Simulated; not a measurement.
# TaW4: further runs on a relaxed guess, part 2 of 3

This session takes a relaxed cell of TaW4 and sets out to see whether it has a gap, which orbitals make up the states near it and how charge is shared, tighten the relaxation and test it by its phonons.

DFT PBE, scalar-relativistic, plane waves, PAW. The steps go on from the part before.

### 5 A stricter relaxation, on the response runs' mesh and smearing

File input.yaml:

```yaml
crystal:
  lattice:
    - [2.2664608907, 1.3085418054, 4.6267437]
    - [-2.2664608907, 1.3085418054, 4.6267437]
    - [0.0, -2.6170836107, 4.6267437]
  atoms:
    - { symbol: Ta, position: [0.5, 0.5, 0.5] }
    - { symbol: W, position: [0.901121, 0.901121, 0.901121] }
    - { symbol: W, position: [0.098879, 0.098879, 0.098879] }
    - { symbol: W, position: [0.298277, 0.298277, 0.298277] }
    - { symbol: W, position: [0.701723, 0.701723, 0.701723] }
basis:
  ecutwfc: 420
kpoints:
  mp_grid: { grid: [12, 12, 12] }
hamiltonian:
  xc: pbe
scf:
  occupations: { method: fermi_dirac, width: 0.15 }
output:
  forces: true
  stress: true
  eigenvalues: true
relax:
  adjacent_minimum: "off"
  f_tol: 0.001
  max_steps: 60
  cell: { stress_tol: 0.01 }
```

Command:

```
dft run input.yaml --threads 1 --pin off --max-ram 3072MiB --backend cpu --events-out ev --progress --plain --runs-dir out
```

What it wrote:

```text
Warning: RAYON_NUM_THREADS=1 ignored (pool sized by the plan → 1); use --threads N
band count auto-derived: 43 (N_el = 69.0; filled up to band 35; 42 by the electrons, moments and atoms)
Engine: dft, x86_64-unknown-linux-gnu
Pseudopotentials: kind: paw
Pseudopotential: Ta, paw, valence charge 13, recommended cutoff 420 eV (normal), Ta.paw
Pseudopotential: W, paw, valence charge 14, recommended cutoff 420 eV (normal), W.paw
Functional definition: PBE
  parameter kappa = 0.804
  parameter beta = 0.06672455060314922
  exchange = pbe_x(kappa = kappa, mu = beta*pi^2/3)
  correlation = pbe_c(beta = beta)
Crystal: 5 atoms, lattice volume = 82.331 Å³
Basis set: ecut = 420 eV, 1605 PW (Γ), exchange–correlation on 72×72×72 points (8 copies of the dense FFT grid, shifted against one another)
Bands: 43, of which v1, the nominal top of the filled ones, is band 35 counted from 1 (34 counted from 0)
Symmetry: 12 space group operations
Space group: R-3m (ITA 166), of the structure as read, at distance tolerance 4.4e-5 Å
k-points: 189 of 1728
Non-local potential: Ta, projectors of the file, l = 0: 3, l = 1: 2, l = 2: 2, l = 3: 1
Non-local potential: W, projectors of the file, l = 0: 3, l = 1: 2, l = 2: 2, l = 3: 1
PAW form: soft (Blöchl's): semilocal exchange-correlation on the pseudo side does not see the compensation charge
PAW one-centre angular grid: Ta, 590 points (default); XC on 64 Gauss nodes
PAW one-centre angular grid: W, 590 points (default); XC on 64 Gauss nodes
Initial density: superposition of atomic densities (neutral atoms: chi_scale 0, normalization atom), corrected by the library's trained network
Initial wavefunctions: pseudopotential atomic-orbital guess
Functional: x = pbe(κ = 0.804, μ = 0.2195149727645171), c = pbe(β = 0.06672455060314922)
SCF iter   1: F=—  HF=-51472.005081 eV  |F-HF|=—  |Δ(HF+E_count)|=         —  Δρ=2.57e-3  dr2=7.13e-3  ethr=1.77e-3  ⟨swp⟩=4.7  Hψ=30111  notcnv=0
preconditioner: auto → Kerker (q_TF=auto, 2.649 Å⁻¹)  [metal: Δε(μ)=0.014 eV  Ē_g=5.189 eV  σ=0.150 eV  W_gap=0.02  n_scr=20 (ndim 8)  ℏωp=22.0 eV  f_vac=0.000  D(μ)=1.98/eV (n_scr^D=14)]
SCF iter   2: F=—  HF=-51472.004075 eV  |F-HF|=—  |Δ(HF+E_count)|=   1.01e-3  Δρ=1.47e-3  dr2=2.22e-3  ethr=1.03e-5  ⟨swp⟩=1.3  Hψ=9785  notcnv=0
SCF iter   3: F=—  HF=-51472.003784 eV  |F-HF|=—  |Δ(HF+E_count)|=   2.91e-4  Δρ=1.58e-4  dr2=1.67e-5  ethr=3.22e-6  ⟨swp⟩=2.0  Hψ=10730  notcnv=0
SCF iter   4: F=—  HF=-51472.003783 eV  |F-HF|=—  |Δ(HF+E_count)|=   2.01e-7  Δρ=2.82e-5  dr2=1.07e-6  ethr=2.41e-8  ⟨swp⟩=2.4  Hψ=14207  notcnv=0
iter 5 did not close the SCF: its close was put off for the readings that it lacked (scf_convergence_deferred on its scf_iter line)
SCF iter   5: F=-51472.003783 eV  HF=-51472.003783 eV  |F-HF|=2.91e-8  |Δ(HF+E_count)|=   2.00e-7  Δρ=7.39e-6  dr2=5.38e-8  ethr=1.55e-9  ⟨swp⟩=2.0  Hψ=10878  notcnv=0
SCF iter   6: F=-51472.003783 eV  HF=-51472.003783 eV  |F-HF|=3.49e-10  |Δ(HF+E_count)|=   9.15e-9  Δρ=1.31e-6  dr2=1.17e-9  ethr=7.80e-11  ⟨swp⟩=2.4  Hψ=26617  notcnv=0
SCF 1 converged in 6 iterations: F = -51472.003783 eV  dr2 = 1.17e-9
relax step   1: F+E_penalty+E_count = -51472.00378314 eV  Δ(F+E_penalty+E_count) = +0.000e0 eV  max|allowed force component| = 9.283e-3 eV/Å  Δτ_max = 0.0000 Å  P = +0.122 GPa  Ω = 82.331 Å³  (6 SCF iters, dr2 threshold 1.00e-7 eV, accepted)
Crystal: 5 atoms, lattice volume = 82.492 Å³
Initial density: handed on by an earlier stage of this run
Initial wavefunctions: those handed on with the density
iter 1 solved again at ethr=2.40e-7 eV; its pass at ethr=3.10e-3 eV (dr2=1.66e-4 eV) is discarded
SCF iter   1: F=—  HF=-51472.003555 eV  |F-HF|=—  |Δ(HF+E_count)|=         —  Δρ=3.40e-4  dr2=1.71e-4  ethr=2.40e-7  ⟨swp⟩=2.0  Hψ=34953  notcnv=0
preconditioner: auto → Kerker (q_TF=auto, 2.648 Å⁻¹)  [metal: Δε(μ)=0.017 eV  Ē_g=5.185 eV  σ=0.150 eV  W_gap=0.03  n_scr=20 (ndim 8)  ℏωp=22.0 eV  f_vac=0.000  D(μ)=1.98/eV (n_scr^D=14)]
SCF iter   2: F=—  HF=-51472.003535 eV  |F-HF|=—  |Δ(HF+E_count)|=   2.03e-5  Δρ=1.78e-4  dr2=4.23e-5  ethr=2.40e-7  ⟨swp⟩=1.5  Hψ=8252  notcnv=0
SCF iter   3: F=—  HF=-51472.003533 eV  |F-HF|=—  |Δ(HF+E_count)|=   1.73e-6  Δρ=2.48e-5  dr2=8.56e-7  ethr=6.13e-8  ⟨swp⟩=2.0  Hψ=9853  notcnv=0
iter 4 did not close the SCF: its close was put off for the readings that it lacked (scf_convergence_deferred on its scf_iter line)
SCF iter   4: F=-51472.003533 eV  HF=-51472.003533 eV  |F-HF|=1.37e-8  |Δ(HF+E_count)|=   1.80e-7  Δρ=4.75e-6  dr2=2.12e-8  ethr=1.24e-9  ⟨swp⟩=2.0  Hψ=10716  notcnv=0
iter 5 did not close the SCF: its close was put off for the readings that it lacked (scf_convergence_deferred on its scf_iter line)
SCF iter   5: F=-51472.003533 eV  HF=-51472.003533 eV  |F-HF|=4.58e-10  |Δ(HF+E_count)|=   2.49e-9  Δρ=7.10e-7  dr2=6.45e-10  ethr=3.07e-11  ⟨swp⟩=2.0  Hψ=11021  notcnv=0
SCF iter   6: F=-51472.003533 eV  HF=-51472.003533 eV  |F-HF|=2.18e-11  |Δ(HF+E_count)|=  1.46e-10  Δρ=1.36e-7  dr2=1.65e-11  ethr=1.00e-12  ⟨swp⟩=1.4  Hψ=19986  notcnv=0
SCF 2 converged in 6 iterations: F = -51472.003533 eV  dr2 = 1.65e-11
relax step   2: F+E_penalty+E_count = -51472.00353330 eV  Δ(F+E_penalty+E_count) = +2.498e-4 eV  max|allowed force component| = 2.599e-2 eV/Å  Δτ_max = 0.0018 Å  P = -0.414 GPa  Ω = 82.492 Å³  energy of the carried Pulay correction = -7.058e-5 eV  (6 SCF iters, dr2 threshold 8.46e-8 eV, rejected (line search))
Crystal: 5 atoms, lattice volume = 82.369 Å³
iter 1 solved again at ethr=1.30e-7 eV; its pass at ethr=3.10e-3 eV (dr2=8.97e-5 eV) is discarded
SCF iter   1: F=—  HF=-51472.003802 eV  |F-HF|=—  |Δ(HF+E_count)|=         —  Δρ=2.47e-4  dr2=9.19e-5  ethr=1.30e-7  ⟨swp⟩=2.0  Hψ=34961  notcnv=0
preconditioner: auto → Kerker (q_TF=auto, 2.649 Å⁻¹)  [metal: Δε(μ)=0.017 eV  Ē_g=5.193 eV  σ=0.150 eV  W_gap=0.03  n_scr=20 (ndim 8)  ℏωp=22.0 eV  f_vac=0.000  D(μ)=1.97/eV (n_scr^D=14)]
SCF iter   2: F=—  HF=-51472.003796 eV  |F-HF|=—  |Δ(HF+E_count)|=   6.04e-6  Δρ=1.28e-4  dr2=2.25e-5  ethr=1.30e-7  ⟨swp⟩=1.5  Hψ=8266  notcnv=0
SCF iter   3: F=—  HF=-51472.003791 eV  |F-HF|=—  |Δ(HF+E_count)|=   4.92e-6  Δρ=1.80e-5  dr2=4.52e-7  ethr=3.27e-8  ⟨swp⟩=2.0  Hψ=9858  notcnv=0
SCF iter   4: F=—  HF=-51472.003790 eV  |F-HF|=—  |Δ(HF+E_count)|=   3.58e-7  Δρ=3.37e-6  dr2=1.05e-8  ethr=6.55e-10  ⟨swp⟩=2.0  Hψ=10721  notcnv=0
SCF iter   5: F=—  HF=-51472.003790 eV  |F-HF|=—  |Δ(HF+E_count)|=   1.21e-9  Δρ=4.96e-7  dr2=3.11e-10  ethr=1.52e-11  ⟨swp⟩=2.0  Hψ=11038  notcnv=0
SCF iter   6: F=—  HF=-51472.003790 eV  |F-HF|=—  |Δ(HF+E_count)|=  9.46e-11  Δρ=9.36e-8  dr2=7.41e-12  ethr=1.00e-12  ⟨swp⟩=2.3  Hψ=10259  notcnv=0
SCF iter   7: F=-51472.003790 eV  HF=-51472.003790 eV  |F-HF|=0.00e0  |Δ(HF+E_count)|=  2.18e-11  Δρ=2.17e-8  dr2=5.63e-13  ethr=1.00e-12  ⟨swp⟩=5.5  Hψ=31928  notcnv=0
SCF 3 converged in 7 iterations: F = -51472.003790 eV  dr2 = 5.63e-13
relax step   3: F+E_penalty+E_count = -51472.00379023 eV  Δ(F+E_penalty+E_count) = -7.095e-6 eV  max|allowed force component| = 5.175e-4 eV/Å  Δτ_max = 0.0005 Å  P = -0.004 GPa  Ω = 82.369 Å³  energy of the carried Pulay correction = -1.657e-5 eV  (7 SCF iters, accepted)
Crystal: 5 atoms, lattice volume = 82.368 Å³
iter 1 solved again at ethr=3.96e-11 eV; its pass at ethr=3.10e-3 eV (dr2=2.73e-8 eV) is discarded
SCF iter   1: F=—  HF=-51472.003788 eV  |F-HF|=—  |Δ(HF+E_count)|=         —  Δρ=8.03e-6  dr2=4.42e-8  ethr=3.96e-11  ⟨swp⟩=3.0  Hψ=38738  notcnv=0
SCF iter   2: F=—  HF=-51472.003791 eV  |F-HF|=—  |Δ(HF+E_count)|=   2.95e-6  Δρ=4.66e-6  dr2=1.51e-8  ethr=3.96e-11  ⟨swp⟩=1.2  Hψ=8163  notcnv=0
iter 3 did not close the SCF: its close was put off for the readings that it lacked (scf_convergence_deferred on its scf_iter line)
SCF iter   3: F=-51472.003791 eV  HF=-51472.003791 eV  |F-HF|=2.18e-11  |Δ(HF+E_count)|=   4.47e-9  Δρ=4.06e-7  dr2=8.87e-11  ethr=2.18e-11  ⟨swp⟩=2.1  Hψ=10444  notcnv=0
iter 4 did not close the SCF: its close was put off for the readings that it lacked (scf_convergence_deferred on its scf_iter line)
SCF iter   4: F=-51472.003791 eV  HF=-51472.003791 eV  |F-HF|=0.00e0  |Δ(HF+E_count)|=  1.46e-11  Δρ=9.94e-8  dr2=4.11e-12  ethr=1.00e-12  ⟨swp⟩=1.4  Hψ=8213  notcnv=0
iter 5 did not close the SCF: its close was put off for the readings that it lacked (scf_convergence_deferred on its scf_iter line)
SCF iter   5: F=-51472.003791 eV  HF=-51472.003791 eV  |F-HF|=3.64e-11  |Δ(HF+E_count)|=  1.46e-11  Δρ=1.43e-8  dr2=9.43e-14  ethr=1.00e-12  ⟨swp⟩=1.0  Hψ=8127  notcnv=0
iter 6 did not close the SCF: its close was put off for the readings that it lacked (scf_convergence_deferred on its scf_iter line)
SCF iter   6: F=-51472.003791 eV  HF=-51472.003791 eV  |F-HF|=7.28e-12  |Δ(HF+E_count)|=  1.46e-11  Δρ=3.38e-9  dr2=1.44e-14  ethr=1.00e-12  ⟨swp⟩=1.0  Hψ=8127  notcnv=0
SCF iter   7: F=-51472.003791 eV  HF=-51472.003791 eV  |F-HF|=7.28e-12  |Δ(HF+E_count)|=  7.28e-12  Δρ=6.50e-10  dr2=5.23e-16  ethr=1.00e-12  ⟨swp⟩=1.7  Hψ=17484  notcnv=0
SCF 4 converged in 7 iterations: F = -51472.003791 eV  dr2 = 5.23e-16
relax step   4: F+E_penalty+E_count = -51472.00379075 eV  Δ(F+E_penalty+E_count) = -5.143e-7 eV  max|allowed force component| = 4.042e-4 eV/Å  Δτ_max = 0.0000 Å  P = -0.003 GPa  Ω = 82.368 Å³  energy of the carried Pulay correction = -1.638e-5 eV  (7 SCF iters, dr2 threshold 3.67e-10 eV, accepted)
Initial wavefunctions: pseudopotential atomic-orbital guess (no wavefunctions were taken with the density)
iter 1 solved again at ethr=2.47e-9 eV; its pass at ethr=3.10e-3 eV (dr2=1.71e-6 eV) is discarded
SCF iter   1: F=—  HF=-51472.003803 eV  |F-HF|=—  |Δ(HF+E_count)|=         —  Δρ=1.23e-6  dr2=1.74e-10  ethr=2.47e-9  ⟨swp⟩=4.2  Hψ=57681  notcnv=0
SCF iter   2: F=—  HF=-51472.003806 eV  |F-HF|=—  |Δ(HF+E_count)|=   2.92e-6  Δρ=6.60e-7  dr2=4.76e-11  ethr=1.00e-12  ⟨swp⟩=2.8  Hψ=15896  notcnv=0
iter 3 did not close the SCF: its close was put off for the readings that it lacked (scf_convergence_deferred on its scf_iter line)
SCF iter   3: F=-51472.003806 eV  HF=-51472.003806 eV  |F-HF|=2.18e-11  |Δ(HF+E_count)|=  2.18e-11  Δρ=6.63e-8  dr2=9.05e-13  ethr=1.00e-12  ⟨swp⟩=1.0  Hψ=8127  notcnv=0
iter 4 did not close the SCF: its close was put off for the readings that it lacked (scf_convergence_deferred on its scf_iter line)
SCF iter   4: F=-51472.003806 eV  HF=-51472.003806 eV  |F-HF|=2.91e-11  |Δ(HF+E_count)|=  1.46e-11  Δρ=1.92e-8  dr2=1.70e-13  ethr=1.00e-12  ⟨swp⟩=1.0  Hψ=8127  notcnv=0
iter 5 did not close the SCF: its close was put off for the readings that it lacked (scf_convergence_deferred on its scf_iter line)
SCF iter   5: F=-51472.003806 eV  HF=-51472.003806 eV  |F-HF|=0.00e0  |Δ(HF+E_count)|=  7.28e-12  Δρ=3.00e-9  dr2=7.04e-15  ethr=1.00e-12  ⟨swp⟩=1.0  Hψ=8127  notcnv=0
iter 6 did not close the SCF: its close was put off for the readings that it lacked (scf_convergence_deferred on its scf_iter line)
SCF iter   6: F=-51472.003806 eV  HF=-51472.003806 eV  |F-HF|=2.91e-11  |Δ(HF+E_count)|=    0.00e0  Δρ=1.00e-9  dr2=8.45e-16  ethr=1.00e-12  ⟨swp⟩=1.0  Hψ=8127  notcnv=0
SCF iter   7: F=-51472.003806 eV  HF=-51472.003806 eV  |F-HF|=7.28e-12  |Δ(HF+E_count)|=    0.00e0  Δρ=3.20e-10  dr2=7.13e-17  ethr=1.00e-12  ⟨swp⟩=2.5  Hψ=20054  notcnv=0
SCF 5 converged in 7 iterations: F = -51472.003806 eV  dr2 = 7.13e-17
relax step   5: F+E_penalty+E_count = -51472.00380558 eV  Δ(F+E_penalty+E_count) = -1.484e-5 eV  max|allowed force component| = 4.034e-4 eV/Å  Δτ_max = 0.0000 Å  P = -0.003 GPa  Ω = 82.368 Å³  stress off target by 6.76e-3 GPa  SCF on the basis re-selected at this cell (its energy is not comparable with the rows above)  (7 SCF iters)
basis re-selected at this cell: Δ(F+E_penalty+E_count) = -1.484e-5 eV, ΔP = +0.000 GPa vs the last step (what re-selecting the basis moved, of the pressure what is left beyond the Pulay correction that the steps carried, after the strain that the cell walked since its last selection, with what the two solves' SCF thresholds leave and, on support functions, any second-order correction that the steps lacked; it is no measure of the basis error at this ecutwfc). This SCF's stress stands 6.76e-3 GPa from its target on what of the cell is left free (relax.cell.stress_tol is 1.00e-2 GPa) and its largest allowed force component is 4.03e-4 eV/Å (relax.f_tol is 1.00e-3 eV/Å): within both
SCF converged after 7 iterations
Free energy (F): -51472.003806 eV
Harris-Foulkes:  -51472.003806 eV  (|F-HF|=7.28e-12)
Internal energy: -51471.853212 eV  (E = F + TS)
E sigma→0 (E₀):  -51471.928509 eV
Entropy (-TS):   -0.150593 eV (-30.119 meV/atom)
Fermi energy:    21.308815 eV
--- Per-component energies (eV) ---
  E_band       = -455.487188
  E_kinetic    = 2163.690175
  E_local      = -3005.704574  (includes V_loc(G=0)·N_el)
  E_nonlocal   = 16.762989
  E_hartree    = 1070.629514
  E_xc         = -1285.745451
  E_vxc        = -1158.603325  (∫ρ·V_xc dr)
  E_paw        = -42646.526549  (= ΣΔE_a)
  E_vpaw       = -612.891388  (= ΣTr[D̂ρ^β])
  E_aug_tail   = -0.000092  (compensation charges beyond the density's cutoff)
  E_ewald      = -7784.959222
  E_smearing   = -0.150593  (= −TS)
  E_closure    = 0.000000  (closes the sum)
  Σ components = -51472.003806   (vs F -51472.003806, Δ=0.00e0)
--- Forces (eV/Å), atoms counted from 1 ---
  atom   1  Ta    -0.00000000     0.00000000     0.00000000
  atom   2  W     -0.00000000    -0.00000000    -0.00002306
  atom   3  W      0.00000000     0.00000000     0.00002306
  atom   4  W     -0.00000000     0.00000000     0.00040342
  atom   5  W      0.00000000    -0.00000000    -0.00040342
  max |Σ_I F_I| component: 5.42e-20 eV/Å
--- Stress (GPa, compression-positive) ---
       -0.006756      -0.000000      -0.000000
       -0.000000      -0.006756       0.000000
       -0.000000       0.000000       0.005063
  P = ⅓ Tr σ = -0.0028 GPa (-0.028 kbar)
--- Band table (eV; the first three rows and the last of 189) ---
  k-point 0: bands = ["-52.5110", "-52.4240", "-52.3336", "-52.3116", "-46.0347", "-17.0443", "-17.0305", "-17.0305", "-16.8418", "-16.8180", "-16.8180", "-16.5498", "-16.5094", "-16.5094", "-16.3056", "-16.3056", "-16.2435", "-12.5920", "-12.5920", "-12.5867", "12.2612", "17.6532", "17.6532", "17.8397", "17.8397", "18.4915", "18.4915", "18.5149", "18.5149", "18.6379", "18.8325", "19.6425", "19.8194", "20.6506", "20.6506", "20.8046", "23.8893", "23.8893", "24.4779", "24.4779", "24.6914", "24.6914", "25.0836"]
  k-point 1: bands = ["-52.5090", "-52.4247", "-52.3342", "-52.3121", "-46.0347", "-17.0598", "-17.0409", "-17.0289", "-16.8517", "-16.8120", "-16.7893", "-16.5511", "-16.5106", "-16.4996", "-16.3163", "-16.3002", "-16.2457", "-12.5935", "-12.5910", "-12.5862", "12.3791", "17.4087", "17.7052", "17.8915", "17.9277", "17.9454", "18.0650", "18.3962", "18.6579", "19.1785", "19.2994", "19.5777", "20.1240", "20.6301", "20.7369", "20.8163", "23.7408", "23.8785", "23.9675", "24.0359", "24.4897", "24.5109", "25.1544"]
  k-point 2: bands = ["-52.5035", "-52.4271", "-52.3359", "-52.3136", "-46.0349", "-17.0984", "-17.0644", "-17.0120", "-16.8724", "-16.8043", "-16.7289", "-16.5533", "-16.5069", "-16.4790", "-16.3456", "-16.2888", "-16.2517", "-12.5981", "-12.5883", "-12.5839", "12.7244", "17.1359", "17.2510", "17.6948", "17.8147", "17.8589", "18.0421", "18.3407", "18.8423", "19.4871", "19.7781", "19.9991", "20.4103", "20.5686", "20.9659", "21.0325", "22.7934", "23.3177", "23.3802", "24.0095", "24.3982", "24.4451", "24.9348"]
  k-point 188: bands = ["-52.4961", "-52.4395", "-52.3377", "-52.3068", "-46.0349", "-16.9842", "-16.9842", "-16.9230", "-16.8957", "-16.8957", "-16.7754", "-16.6043", "-16.5079", "-16.5079", "-16.3703", "-16.2758", "-16.2758", "-12.6129", "-12.5880", "-12.5880", "14.6027", "14.7623", "16.1338", "16.1338", "17.6692", "17.7979", "19.1388", "19.1388", "19.1951", "19.1951", "19.2958", "19.2958", "19.6595", "19.6595", "23.5550", "23.5666", "23.5666", "24.0343", "24.0343", "24.0705", "24.4863", "24.4863", "25.3706"]
--- Relaxed structure (4 steps of the walk, 3 accepted, 1 SCFs on fresh bases) ---
  F+E_penalty+E_count = -51472.00380558 eV   max|allowed force component| = 4.034e-4 eV/Å   (the final SCF, on the basis selected at the relaxed cell)
  cell:  # Å, volume = 82.3681 Å³
    - [2.2665602111316425, 1.3085991480480217, 4.6284343349804375]
    - [-2.2665602111316425, 1.3085991480480217, 4.6284343349804375]
    - [7.0069404790348e-20, -2.617198296046025, 4.628434334994579]
  atoms:
    - { symbol: Ta, position: [0.49999999999999994, 0.49999999999999994, 0.5] }
    - { symbol: W, position: [0.9011277706539025, 0.9011277706539025, 0.9011277706539027] }
    - { symbol: W, position: [0.09887222934609723, 0.09887222934609723, 0.09887222934609725] }
    - { symbol: W, position: [0.29824200493095915, 0.29824200493095915, 0.2982420049309592] }
    - { symbol: W, position: [0.7017579950690407, 0.7017579950690407, 0.7017579950690408] }
```

Wall time 92 s (1 thread of Intel Xeon 6975P-C (Granite Rapids), shared host); peak memory 0.77 GiB.

Relaxation path:

```csv
step,E - E(step 1) (eV/cell),largest force component (eV/Å),pressure (GPa),volume (Å³)
1,0.0000,0.0093,0.12,82.33
2,0.0002,0.0260,-0.41,82.49
3,0.0000,0.0005,0.00,82.37
4,0.0000,0.0004,0.00,82.37
5,0.0000,0.0004,0.00,82.37
```

Step 1 is the start. Step 5 repeats the geometry before it on a plane-wave basis chosen anew for that cell, so its energy need not be comparable with the rows above. Step 2 was tried and not accepted.

Lengths and angles in the start's conventional setting:

|  | before | after | change |
| --- | --- | --- | --- |
| a (Å) | 4.533 | 4.533 | 0.0 % |
| b (Å) | 4.533 | 4.533 | 0.0 % |
| c (Å) | 13.880 | 13.885 | 0.0 % |
| volume (Å³/atom) | 16.47 | 16.47 | 0.0 % |
| shortest distance (Å) | 2.745 | 2.746 | 0.0 % |
| space group (0.01 Å) | R-3m | R-3m | same |

Forces and stress were held to the start's 12 operations: a distortion of lower symmetry was not tested.

(Continued in part 3 of 3.)
